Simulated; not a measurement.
# Sm⁺ in [Xe] 4f6 6s1: an all-electron calculation

What are the levels of the samarium ion Sm+, how large are its shells, and how does its energy divide?

The numbers are computed with a radial shooting solver on a logarithmic mesh, Libxc functionals (non-relativistic Kohn-Sham, PBEsol, spin-polarised, spherical densities, point nucleus; open shells are filled with parallel spins first), except any that are marked as measured or tabulated.

**1. The system**

| Item | Value |
| --- | --- |
| element | samarium (Z = 62) |
| charge | +1 |
| electrons | 61 |
| configuration | [Xe] 4f6 6s1 |

The outer shells:

Sm⁺
```
[Xe] core
4f [↑ ][↑ ][↑ ][↑ ][↑ ][↑ ][  ]
6s [↑ ]
```

In the logs a row gives level, spin channel, occupation and eigenvalue; Etot, Ekin, Encl (electron-nucleus), Eh (Hartree) and Exc are energies, all in hartree; err is the last residual, it the number of iterations.

**2. The run**

Settings of this run:

```text
Z 62
configuration [Xe] 4f6 6s1 5d0 6p0
relativity non-relativistic
functional pbe_sol,pbe_sol
spin polarised
nucleus point
```

The program printed:

```text
1s      1   1.0000       -1618.18210154
2s      1   1.0000        -255.78049169
2p      1   3.0000        -242.93716747
3s      1   1.0000         -55.98122047
3p      1   3.0000         -50.31041387
3d      1   5.0000         -39.73361057
4s      1   1.0000         -11.13512051
4p      1   3.0000          -8.95482647
4d      1   5.0000          -5.08874895
4f      1   6.0000          -0.48109517
5s      1   1.0000          -1.65545264
5p      1   3.0000          -1.07564569
6s      1   1.0000          -0.30646885
5d      1   0.0000          -0.29933085
6p      1   0.0000          -0.20653856
1s      2   1.0000       -1618.18178207
2s      2   1.0000        -255.77767850
2p      2   3.0000        -242.93550093
3s      2   1.0000         -55.89312925
3p      2   3.0000         -50.22982382
3d      2   5.0000         -39.67476793
4s      2   1.0000         -10.95643680
4p      2   3.0000          -8.77626638
4d      2   5.0000          -4.91078849
4f      2   0.0000          -0.32395063
5s      2   1.0000          -1.56690138
5p      2   3.0000          -1.00426990
6s      2   0.0000          -0.26135523
5d      2   0.0000          -0.25646936
6p      2   0.0000          -0.15956860
Etot -10034.30585001493
Ekin 10030.916816292212
Encl -23792.864465182913
Eh 3951.0743363582496
Exc -223.4325374824791
err 6.223630050338148e-09
it 14
```

**3. Shells**

Radial moments (bohr):

```csv
level,occupation,energy (eV),<r>,outermost maximum (interpolated),90 % within,nodes
1s up,1,-44033,0.02448,0.0162,0.0435,0
1s down,1,-44033,0.02448,0.0162,0.0435,0
2s up,1,-6960.1,0.1044,0.0890,0.160,1
2s down,1,-6960.1,0.1044,0.0890,0.160,1
2p up,3,-6610.7,0.08860,0.0693,0.143,0
2p down,3,-6610.6,0.08860,0.0693,0.143,0
3s up,1,-1523.3,0.2709,0.249,0.396,2
3s down,1,-1520.9,0.2706,0.249,0.395,2
3p up,3,-1369.0,0.2606,0.236,0.389,1
3p down,3,-1366.8,0.2603,0.236,0.388,1
3d up,5,-1081.2,0.2320,0.189,0.361,0
3d down,5,-1079.6,0.2317,0.189,0.360,0
4s up,1,-303.00,0.6133,0.570,0.880,3
4s down,1,-298.14,0.6133,0.570,0.880,3
4p up,3,-243.67,0.6292,0.577,0.915,2
4p down,3,-238.81,0.6293,0.577,0.915,2
4d up,5,-138.47,0.6709,0.588,1.01,1
4d down,5,-133.63,0.6717,0.588,1.01,1
5s up,1,-45.047,1.491,1.33,2.15,4
5s down,1,-42.638,1.515,1.35,2.19,4
5p up,3,-29.270,1.685,1.46,2.47,3
5p down,3,-27.328,1.718,1.49,2.52,3
4f up,6,-13.091,0.9279,0.600,1.60,0
4f down,0,-8.815,0.9870,0.603,1.75,0
6s up,1,-8.339,4.056,3.63,5.83,5
5d up,0,-8.145,2.712,2.04,4.30,2
5d down,0,-6.979,2.739,2.09,4.30,2
6p up,0,-5.620,4.918,4.34,7.12,4
```

Radial density 4πr²ρ:

```csv
r (bohr),4πr²ρ (e/bohr)
0.000945,1.689
0.00150,3.987
0.00237,8.913
0.00377,18.96
0.00595,36.06
0.00946,59.33
0.0150,77.09
0.0237,75.50
0.0378,72.41
0.0596,98.25
0.0947,98.47
0.149,83.40
0.238,86.07
0.378,38.54
0.597,44.49
0.949,17.15
1.50,8.471
2.38,2.265
3.76,0.4382
5.97,0.08846
```

Slater integrals of the outer shells (eV):

```csv
integral,shells,value
F0,"6s, 6s",6.042
F0,"6s, 4f",7.847
G3,"6s, 4f",0.277
F0,"6s, 5p",7.493
G1,"6s, 5p",0.534
F0,"6s, 5s",7.584
G0,"6s, 5s",0.318
F0,"6s, 5d",6.929
G2,"6s, 5d",2.035
F0,"4f, 4f",27.525
```

X-ray form factor f at sin θ/λ (1/Å): 0.05: 59.95, 0.15: 54.10, 0.25: 47.21, 0.4: 38.36, 0.6: 30.00, 1: 19.84, 1.5: 14.43.

**4. What came out**

| quantity | value |
| --- | --- |
| total energy | -10034.3059 hartree |
| exchange-correlation share of it | 2.23 % |
| −T/E | 0.9997 |
| highest occupied level | 6s up, -8.339 eV |
| most extended occupied level | 6s up, <r> = 4.06 bohr |
| radius at density 0.001 e/bohr³ | 4.59 bohr |
| maxima of the radial density | 4 |
| ionisation energy, NIST | 11.08 (semi-emp.) eV |

The radial density shows 4 maxima for 6 occupied principal shells; where shells overlap, one shows as a shoulder or not at all. The ratio −T/E is 0.9997; for a non-relativistic Coulomb system it is 1 up to the kinetic part of correlation. The top level binds by 8.339 eV, 75 % of the NIST ionisation energy of 11.08 eV; the potential of a semilocal functional falls off too fast, so its top eigenvalue is too shallow. Relativity is left out here, which matters for elements this heavy. Open shells are spherical and high-spin; term and fine-structure splittings are not resolved.

Run time: the run behind this took 0.32 s of wall time on one thread (processor not recorded).
